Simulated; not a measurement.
# MnZn3: one candidate structure, part 3 of 4

Aim: relax MnZn3 from this start, A15 type (Pm-3n, No. 223), and see where it ends.

DFT PBE, scalar-relativistic, plane waves, PAW. Earlier steps stand in the parts before.

## 4. The relaxation

input.yaml reads:

```yaml
crystal:
  lattice:
    - [4.969323085, 0.0, 0.0]
    - [0.0, 4.969323085, 0.0]
    - [0.0, 0.0, 4.969323085]
  atoms:
    - { symbol: Mn, position: [0.0, 0.0, 0.0], spin: 4.12 }
    - { symbol: Mn, position: [0.5, 0.5, 0.5], spin: 4.12 }
    - { symbol: Zn, position: [0.0, 0.5, 0.25] }
    - { symbol: Zn, position: [0.0, 0.5, 0.75] }
    - { symbol: Zn, position: [0.25, 0.0, 0.5] }
    - { symbol: Zn, position: [0.75, 0.0, 0.5] }
    - { symbol: Zn, position: [0.5, 0.75, 0.0] }
    - { symbol: Zn, position: [0.5, 0.25, 0.0] }
basis:
  ecutwfc: 420
kpoints:
  mp_grid: { grid: [8, 8, 8] }
hamiltonian:
  xc: pbe
scf:
  occupations: { method: gaussian, width: 0.1 }
output:
  forces: true
  stress: true
  eigenvalues: true
  populations: true
  write_density: true
  write_potential: true
  elf: true
  volumetric_format: npy
magnetization:
  spin_polarized: true
relax:
  adjacent_minimum: "off"
  f_tol: 0.01
  max_steps: 80
  cell: { stress_tol: 0.05 }
```

Launch:

```bash
> dft run input.yaml --threads 1 --pin off --max-ram 2560MiB --backend cpu --events-out ev --progress --plain --runs-dir out
```

The log of the run:

```text
Warning: RAYON_NUM_THREADS=1 ignored (pool sized by the plan → 1); use --threads N
Engine: dft, x86_64-unknown-linux-gnu
Pseudopotentials: kind: paw
Pseudopotential: Mn, paw, valence charge 15, recommended cutoff 420 eV (normal), Mn.paw
Pseudopotential: Zn, paw, valence charge 12, recommended cutoff 420 eV (normal), Zn.paw
Functional definition: PBE
  parameter kappa = 0.804
  parameter beta = 0.06672455060314922
  exchange = pbe_x(kappa = kappa, mu = beta*pi^2/3)
  correlation = pbe_c(beta = beta)
Crystal: 8 atoms, lattice volume = 122.713 Å³
Basis set: ecut = 420 eV, 2373 PW (Γ), exchange–correlation on 72×72×72 points (8 copies of the dense FFT grid, shifted against one another)
Bands: 67, of which v1, the nominal top of the filled ones, is band 51 counted from 1 (50 counted from 0)
Symmetry: 48 space group operations
Space group: Pm-3n (ITA 223), of the structure as read, at distance tolerance 5.0e-5 Å
Magnetic group: BNS 223.104 (UNI 1606), of the structure as read, at distance tolerance 5.0e-5 Å
k-points: 35 of 512
Non-local potential: Mn, projectors of the file, l = 0: 3, l = 1: 2, l = 2: 3, l = 3: 1
Non-local potential: Zn, projectors of the file, l = 0: 2, l = 1: 2, l = 2: 3, l = 3: 1
PAW form: soft (Blöchl's): semilocal exchange-correlation on the pseudo side does not see the compensation charge
PAW one-centre angular grid: Mn, 590 points (default); XC on 64 Gauss nodes
PAW one-centre angular grid: Zn, 590 points (default); XC on 64 Gauss nodes
Initial density: superposition of atomic densities (chi_scale 0.1, normalization cell)
Starting moments: Σ|m| = 8.24 μB on 2 of 8 sites
Initial wavefunctions: pseudopotential atomic-orbital guess
Functional: x = pbe(κ = 0.804, μ = 0.2195149727645171), c = pbe(β = 0.06672455060314922)
SCF iter   1: F=—  HF=-27710.231126 eV  |F-HF|=—  |Δ(HF+E_count)|=         —  Δρ=3.25e-2 (↑2.83e-2 ↓3.25e-2)  dr2=4.78e0  dr2_m=1.84e-2  M=7.842 μB ∫|m|=8.285 μB  β_m=0.30  ethr=3.10e-3  ⟨swp⟩=7.8  Hψ=18063  notcnv=0  defer=23
Mixer restart at iter 1: flushing history
preconditioner: auto → Kerker (q_TF=auto, 2.646 Å⁻¹)  [metal: Δε(μ)=0.010 eV  Ē_g=9.254 eV  σ=0.100 eV  W_gap=0.05  n_scr=32 (ndim 8)  ℏωp=31.1 eV  f_vac=0.000  D(μ)=6.46/eV (n_scr^D=56)]
spin=Collinear: Kerker preconditioning applied to the charge; magnetization (m = ρ↑ − ρ↓) channel mixes plain (no charge-response kernel on spin).
SCF iter   2: F=—  HF=-27710.192443 eV  |F-HF|=—  |Δ(HF+E_count)|=   3.87e-2  Δρ=1.66e-2 (↑1.31e-2 ↓1.66e-2)  dr2=1.54e0  dr2_m=2.37e-2  M=7.746 μB ∫|m|=8.229 μB  β_m=0.39  ethr=3.10e-3  ⟨swp⟩=2.1  Hψ=8592  notcnv=0  defer=517
SCF iter   3: F=—  HF=-27710.410613 eV  |F-HF|=—  |Δ(HF+E_count)|=   2.18e-1  Δρ=1.21e-2 (↑8.47e-3 ↓1.21e-2)  dr2=7.45e-1  dr2_m=3.02e-2  M=7.605 μB ∫|m|=8.137 μB  β_m=0.57  ethr=1.51e-3  ⟨swp⟩=2.0  Hψ=5960  notcnv=0  defer=515
SCF iter   4: F=—  HF=-27710.335413 eV  |F-HF|=—  |Δ(HF+E_count)|=   7.52e-2  Δρ=6.91e-3 (↑6.91e-3 ↓5.25e-3)  dr2=5.61e-2  dr2_m=1.87e-2  M=7.353 μB ∫|m|=7.949 μB  β_m=0.79  ethr=7.30e-4  ⟨swp⟩=2.7  Hψ=8355  notcnv=0  defer=515
SCF iter   5: F=—  HF=-27710.386694 eV  |F-HF|=—  |Δ(HF+E_count)|=         —  Δρ=1.16e-3 (↑1.16e-3 ↓1.04e-3)  dr2=3.11e-3  dr2_m=6.24e-5  M=7.375 μB ∫|m|=7.945 μB  β_m=0.79  ethr=5.50e-5  ⟨swp⟩=2.1  Hψ=9460  notcnv=0  defer=510
Mixer restart at iter 5: flushing history
SCF iter   6: F=—  HF=-27710.387459 eV  |F-HF|=—  |Δ(HF+E_count)|=   7.65e-4  Δρ=6.53e-4 (↑4.67e-4 ↓6.53e-4)  dr2=1.18e-3  dr2_m=2.83e-5  M=7.383 μB ∫|m|=7.953 μB  β_m=0.77  ethr=3.05e-6  ⟨swp⟩=2.0  Hψ=6955  notcnv=0  defer=510
SCF iter   7: F=—  HF=-27710.387472 eV  |F-HF|=—  |Δ(HF+E_count)|=   1.29e-5  Δρ=5.82e-4 (↑5.07e-4 ↓5.82e-4)  dr2=4.88e-4  dr2_m=9.91e-5  M=7.390 μB ∫|m|=7.960 μB  β_m=0.70  ethr=1.16e-6  ⟨swp⟩=2.0  Hψ=7716  notcnv=0  defer=510
SCF iter   8: F=—  HF=-27710.387307 eV  |F-HF|=—  |Δ(HF+E_count)|=   1.65e-4  Δρ=2.84e-4 (↑2.84e-4 ↓1.39e-4)  dr2=2.50e-5  dr2_m=4.20e-5  M=7.393 μB ∫|m|=7.963 μB  β_m=0.85  ethr=4.78e-7  ⟨swp⟩=2.0  Hψ=7652  notcnv=0  defer=510
SCF iter   9: F=—  HF=-27710.387320 eV  |F-HF|=—  |Δ(HF+E_count)|=   1.32e-5  Δρ=1.82e-4 (↑1.82e-4 ↓1.03e-4)  dr2=7.41e-5  dr2_m=1.86e-6  M=7.392 μB ∫|m|=7.962 μB  β_m=0.66  ethr=2.45e-8  ⟨swp⟩=2.0  Hψ=8315  notcnv=0  defer=510
SCF iter  10: F=—  HF=-27710.387306 eV  |F-HF|=—  |Δ(HF+E_count)|=   1.45e-5  Δρ=1.55e-5 (↑1.19e-5 ↓1.55e-5)  dr2=9.41e-7  dr2_m=1.42e-8  M=7.393 μB ∫|m|=7.963 μB  β_m=0.83  ethr=2.45e-8  ⟨swp⟩=2.0  Hψ=8305  notcnv=0  defer=510
SCF iter  11: F=—  HF=-27710.387306 eV  |F-HF|=—  |Δ(HF+E_count)|=   1.55e-9  Δρ=7.68e-6 (↑2.33e-6 ↓7.68e-6)  dr2=5.16e-8  dr2_m=2.21e-8  M=7.393 μB ∫|m|=7.963 μB  β_m=0.91  ethr=9.22e-10  ⟨swp⟩=2.4  Hψ=6941  notcnv=0  defer=510
SCF iter  12: F=—  HF=-27710.387306 eV  |F-HF|=—  |Δ(HF+E_count)|=   5.52e-8  Δρ=4.37e-6 (↑2.16e-6 ↓4.37e-6)  dr2=5.03e-8  dr2_m=1.72e-9  M=7.393 μB ∫|m|=7.963 μB  β_m=0.95  ethr=5.06e-11  ⟨swp⟩=1.5  Hψ=5201  notcnv=0  defer=510
SCF iter  13: F=-27710.387306 eV  HF=-27710.387306 eV  |F-HF|=2.44e-9  |Δ(HF+E_count)|=   4.17e-9  Δρ=7.27e-7 (↑6.39e-7 ↓7.27e-7)  dr2=2.77e-9  dr2_m=1.32e-11  M=7.393 μB ∫|m|=7.963 μB  ethr=4.93e-11  ⟨swp⟩=11.7  Hψ=32663  notcnv=0
SCF 1 converged in 13 iterations: F = -27710.387306 eV  dr2 = 2.77e-9
relax step   1: F+E_penalty+E_count = -27710.38730557 eV  Δ(F+E_penalty+E_count) = +0.000e0 eV  max|allowed force component| = 1.431e-17 eV/Å  Δτ_max = 0.0000 Å  P = -1.269 GPa  Ω = 122.713 Å³  (13 SCF iters, dr2 threshold 1.00e-7 eV, accepted)
[... 17 lines left out ...]
relax step   2: F+E_penalty+E_count = -27710.39692702 eV  Δ(F+E_penalty+E_count) = -9.621e-3 eV  max|allowed force component| = 4.366e-17 eV/Å  Δτ_max = 0.0000 Å  P = -0.359 GPa  Ω = 121.040 Å³  energy of the carried Pulay correction = +1.051e-3 eV  (9 SCF iters, dr2 threshold 8.00e-7 eV, accepted)
[... 14 lines left out ...]
relax step   3: F+E_penalty+E_count = -27710.39803819 eV  Δ(F+E_penalty+E_count) = -1.111e-3 eV  max|allowed force component| = 6.737e-17 eV/Å  Δτ_max = 0.0000 Å  P = +0.014 GPa  Ω = 120.393 Å³  energy of the carried Pulay correction = +1.461e-3 eV  (9 SCF iters, dr2 threshold 3.22e-7 eV, accepted)
[... 15 lines left out ...]
relax step   4: F+E_penalty+E_count = -27710.39652465 eV  Δ(F+E_penalty+E_count) = +1.514e-3 eV  max|allowed force component| = 6.440e-17 eV/Å  Δτ_max = 0.0000 Å  P = +0.017 GPa  Ω = 120.393 Å³  stress off target by 1.74e-2 GPa  SCF on the basis re-selected at this cell (its energy is not comparable with the rows above)  (10 SCF iters)
basis re-selected at this cell: Δ(F+E_penalty+E_count) = +1.514e-3 eV, ΔP = +0.003 GPa vs the last step (what re-selecting the basis moved, of the pressure what is left beyond the Pulay correction that the steps carried, after the strain that the cell walked since its last selection, with what the two solves' SCF thresholds leave and, on support functions, any second-order correction that the steps lacked; it is no measure of the basis error at this ecutwfc). This SCF's stress stands 1.74e-2 GPa from its target on what of the cell is left free (relax.cell.stress_tol is 5.00e-2 GPa) and its largest allowed force component is 6.44e-17 eV/Å (relax.f_tol is 1.00e-2 eV/Å): within both
SCF converged after 10 iterations
Magnetization: 7.2831 μB (54.6415 up, 47.3585 down)
Absolute magnetization: 7.8486 μB (∫|ρ↑−ρ↓|, with the PAW one-centre terms)
Spin contamination: 0.4383 ħ² per cell (⟨S²⟩ above its minimum at these occupations)
Per-site moments (μB) at R_I (Å): [(3.5156866934962476, 1.138629103053744), (3.515686693496247, 1.138629103053744), (-0.010721279328940873, 1.0184208302351139), (-0.010721279328940798, 1.0184208302351139), (-0.010721279328940743, 1.0184208302351139), (-0.010721279328941433, 1.0184208302351139), (-0.010721279328940644, 1.0184208302351139), (-0.010721279328941121, 1.0184208302351139)]
Free energy (F): -27710.396525 eV
Harris-Foulkes:  -27710.396525 eV  (|F-HF|=3.64e-12)
Internal energy: -27710.366882 eV  (E = F + TS)
E sigma→0 (E₀):  -27710.381703 eV
Entropy (-TS):   -0.029643 eV (-3.705 meV/atom)
Fermi energy:    11.869846 eV
--- Per-component energies (eV) ---
  E_band       = -203.054358
  E_kinetic    = 1391.230400
  E_local      = -13140.538646  (includes V_loc(G=0)·N_el)
  E_nonlocal   = 4156.792620
  E_hartree    = 5474.366166
  E_xc         = -1051.431771
  E_vxc        = -603.596992  (∫ρ·V_xc dr)
  E_paw        = -13554.228217  (= ΣΔE_a)
  E_vpaw       = -2955.671981  (= ΣTr[D̂ρ^β])
  E_aug_tail   = -0.002263  (compensation charges beyond the density's cutoff)
  E_ewald      = -10986.555172
  E_smearing   = -0.029643  (= −TS)
  E_closure    = 0.000000  (closes the sum)
  Σ components = -27710.396525   (vs F -27710.396525, Δ=0.00e0)
--- Forces (eV/Å), atoms counted from 1 ---
  atom   1  Mn    -0.00000000     0.00000000     0.00000000
  atom   2  Mn     0.00000000    -0.00000000    -0.00000000
  atom   3  Zn     0.00000000     0.00000000    -0.00000000
  atom   4  Zn    -0.00000000    -0.00000000     0.00000000
  atom   5  Zn    -0.00000000     0.00000000    -0.00000000
  atom   6  Zn    -0.00000000    -0.00000000     0.00000000
  atom   7  Zn    -0.00000000    -0.00000000     0.00000000
  atom   8  Zn     0.00000000     0.00000000    -0.00000000
  max |Σ_I F_I| component: 2.78e-17 eV/Å
--- Stress (GPa, compression-positive) ---
        0.017448      -0.000000       0.000000
       -0.000000       0.017448       0.000000
        0.000000       0.000000       0.017448
  P = ⅓ Tr σ = 0.0174 GPa (0.174 kbar)
--- Band table (eV; the first three rows and the last of 70) ---
  k-point 0 ↑: bands = ["-69.1512", "-69.1511", "-37.9075", "-37.9075", "-37.9075", "-37.9069", "-37.9069", "-37.9069", "2.0044", "3.6469", "3.6469", "3.9231", "3.9983", "3.9983", "3.9983", "4.2115", "4.2610", "4.2610", "4.2610", "4.3759", "4.5156", "4.5156", "4.5161", "4.5161", "4.5161", "4.8133", "4.8133", "4.8133", "4.9598", "4.9598", "5.0007", "5.0007", "5.0007", "5.0022", "5.0022", "5.0022", "5.0113", "5.0113", "5.0113", "7.1545", "7.1545", "8.9306", "8.9306", "8.9306", "9.1163", "9.1163", "9.1163", "9.2602", "9.2602", "9.4938", "9.4938", "9.4938", "10.3548", "11.5503", "11.5503", "14.6693", "14.6693", "15.5679", "15.5679", "15.5679", "15.5879", "15.5879", "15.5879", "16.9320", "16.9320", "16.9320", "18.6234"]
[... 3 lines left out ...]
--- Relaxed structure (3 steps of the walk, 3 accepted, 1 SCFs on fresh bases) ---
  F+E_penalty+E_count = -27710.39652465 eV   max|allowed force component| = 6.440e-17 eV/Å   (the final SCF, on the basis selected at the relaxed cell)
  cell:  # Å, volume = 120.3926 Å³
    - [4.93779796477631, 3.0493890786131237e-34, -1.2839532962581572e-34]
    - [-2.0864241064195054e-34, 4.93779796477631, -1.1234591342258874e-34]
    - [0.0, -1.1234591342258874e-34, 4.93779796477631]
  atoms:
    - { symbol: Mn, position: [1.0130025602795686e-34, -2.018561674384809e-37, 2.119489758104086e-36] }
    - { symbol: Mn, position: [0.5, 0.5, 0.5] }
    - { symbol: Zn, position: [-3.5961937830212476e-35, 0.5, 0.25] }
    - { symbol: Zn, position: [-1.4968896416610103e-35, 0.5, 0.7500000000000001] }
    - { symbol: Zn, position: [0.25, 5.874014472459894e-35, 0.5] }
    - { symbol: Zn, position: [0.7500000000000001, 1.039559262308194e-34, 0.5] }
    - { symbol: Zn, position: [0.5, 0.7500000000000001, -3.663689439008489e-35] }
    - { symbol: Zn, position: [0.5, 0.25, 4.733527126432457e-35] }
--- Löwdin populations: 8 sites ---
  site symbol       q [e]    m [muB]
     0     Mn     15.1874     3.6959
     1     Mn     15.1874     3.6959
     2     Zn     11.3782    -0.0192
     3     Zn     11.3782    -0.0192
     4     Zn     11.3782    -0.0192
     5     Zn     11.3782    -0.0192
     6     Zn     11.3782    -0.0192
     7     Zn     11.3782    -0.0192
  spilling = 0.032901 (of n_electrons = 102.000000)
```

It took 2.1 min on 1 thread of Intel Xeon 6975P-C (Granite Rapids), shared host; peak memory 0.8 GiB.

Relaxation path:

| step | energy from step 1 (eV/cell) | largest force component (eV/Å) | pressure (GPa) | volume (Å³) |
| --- | --- | --- | --- | --- |
| 1 | 0.0000 | 0.0000 | -1.27 | 122.71 |
| 2 | -0.0096 | 0.0000 | -0.36 | 121.04 |
| 3 | -0.0107 | 0.0000 | 0.01 | 120.39 |
| 4 | -0.0092 | 0.0000 | 0.02 | 120.39 |

Step 1 is the start. Step 4 repeats the geometry before it on a plane-wave basis chosen anew for that cell, so its energy need not be comparable with the rows above.

|  | before | after | change |
| --- | --- | --- | --- |
| a (Å) | 4.969 | 4.938 | -0.6 % |
| b (Å) | 4.969 | 4.938 | -0.6 % |
| c (Å) | 4.969 | 4.938 | -0.6 % |
| volume (Å³/atom) | 15.34 | 15.05 | -1.9 % |
| shortest distance (Å) | 2.485 | 2.469 | -0.6 % |
| space group (0.01 Å) | Pm-3n | Pm-3n | same |

Forces and stress were held to the start's 48 operations: a distortion of lower symmetry was not tested.

Site by site:

```
atom  moment in the atom's sphere (μB)  Löwdin electrons
 Mn1                              3.52             15.19
 Mn2                              3.52             15.19
 Zn3                             -0.01             11.38
 Zn4                             -0.01             11.38
 Zn5                             -0.01             11.38
 Zn6                             -0.01             11.38
 Zn7                             -0.01             11.38
 Zn8                             -0.01             11.38
```

The Löwdin counts miss 3.36 of the 102 electrons, which the atomic orbitals do not span, so they are no charges.

Density in a lattice plane of the grid's cell (edges 4.94 and 4.94 Å, at 0.000 of the third edge), which holds Mn and Zn.

Ten even steps from ' ' (0.14 e/Å³) to '@' (38.02 e/Å³):
```
++==::                                      ::==
::..                                          ..
                                                
                                                
                                                
                                                
                                                
            ..                      ..          
        ..--++==..              ..==++--..      
        ::**@@**::              ::**@@**::      
        ..--++==..              ..==++--..      
            ..                      ..          
                                                
                                                
                                                
                                                
                                                
::..                                          ..
++==::                                      ::==
##++::                                      ::++
```
Columns run along the first of these edges and rows up along the second, over one cell in 24 and 20 even steps from the bottom left corner. Atoms in the plane (fractional): Mn at (0.00, 0.00), Zn at (0.25, 0.50), Zn at (0.75, 0.50).

ELF in the same plane.

Values, 12 rows by 12 columns:
```
0.74 0.55 0.19 0.25 0.38 0.35 0.32 0.35 0.38 0.25 0.19 0.55
0.27 0.20 0.17 0.28 0.31 0.30 0.29 0.30 0.31 0.28 0.17 0.20
0.24 0.27 0.28 0.25 0.24 0.24 0.25 0.24 0.24 0.25 0.28 0.27
0.40 0.28 0.21 0.18 0.19 0.22 0.28 0.22 0.19 0.18 0.21 0.28
0.34 0.22 0.08 0.02 0.08 0.21 0.30 0.21 0.08 0.02 0.08 0.22
0.30 0.21 0.01 0.00 0.02 0.20 0.29 0.20 0.02 0.00 0.01 0.21
0.34 0.22 0.08 0.02 0.08 0.21 0.30 0.21 0.08 0.02 0.08 0.22
0.40 0.28 0.21 0.18 0.19 0.22 0.28 0.22 0.19 0.18 0.21 0.28
0.24 0.27 0.28 0.25 0.24 0.24 0.25 0.24 0.24 0.25 0.28 0.27
0.27 0.20 0.17 0.28 0.31 0.30 0.29 0.30 0.31 0.28 0.17 0.20
0.74 0.55 0.19 0.25 0.38 0.35 0.32 0.35 0.38 0.25 0.19 0.55
0.91 0.74 0.27 0.24 0.40 0.34 0.30 0.34 0.40 0.24 0.27 0.74
```
Columns run along the first of these edges and rows up along the second, over one cell in 12 and 12 even steps from the bottom left corner. Atoms in the plane (fractional): Mn at (0.00, 0.00), Zn at (0.25, 0.50), Zn at (0.75, 0.50).

Both are smooth fields of the valence electrons: close to the nuclei they are not physical.

Spin density (up less down) in a lattice plane of the grid's cell (edges 4.94 and 4.94 Å, at 0.000 of the third edge), which holds Mn and Zn.

Ten even steps from ' ' (-0.01 e/Å³) to '@' (7.10 e/Å³):
```
**++::                                      ::++
::::..                                      ..::
                                                
                                                
                                                
                                                
                                                
                                                
                                                
                                                
                                                
                                                
                                                
                                                
                                                
                                                
                                                
::::..                                      ..::
**++::                                      ::++
@@##--..                                  ..--##
```
Columns run along the first of these edges and rows up along the second, over one cell in 24 and 20 even steps from the bottom left corner. Atoms in the plane (fractional): Mn at (0.00, 0.00), Zn at (0.25, 0.50), Zn at (0.75, 0.50).

(Continued in part 4 of 4.)
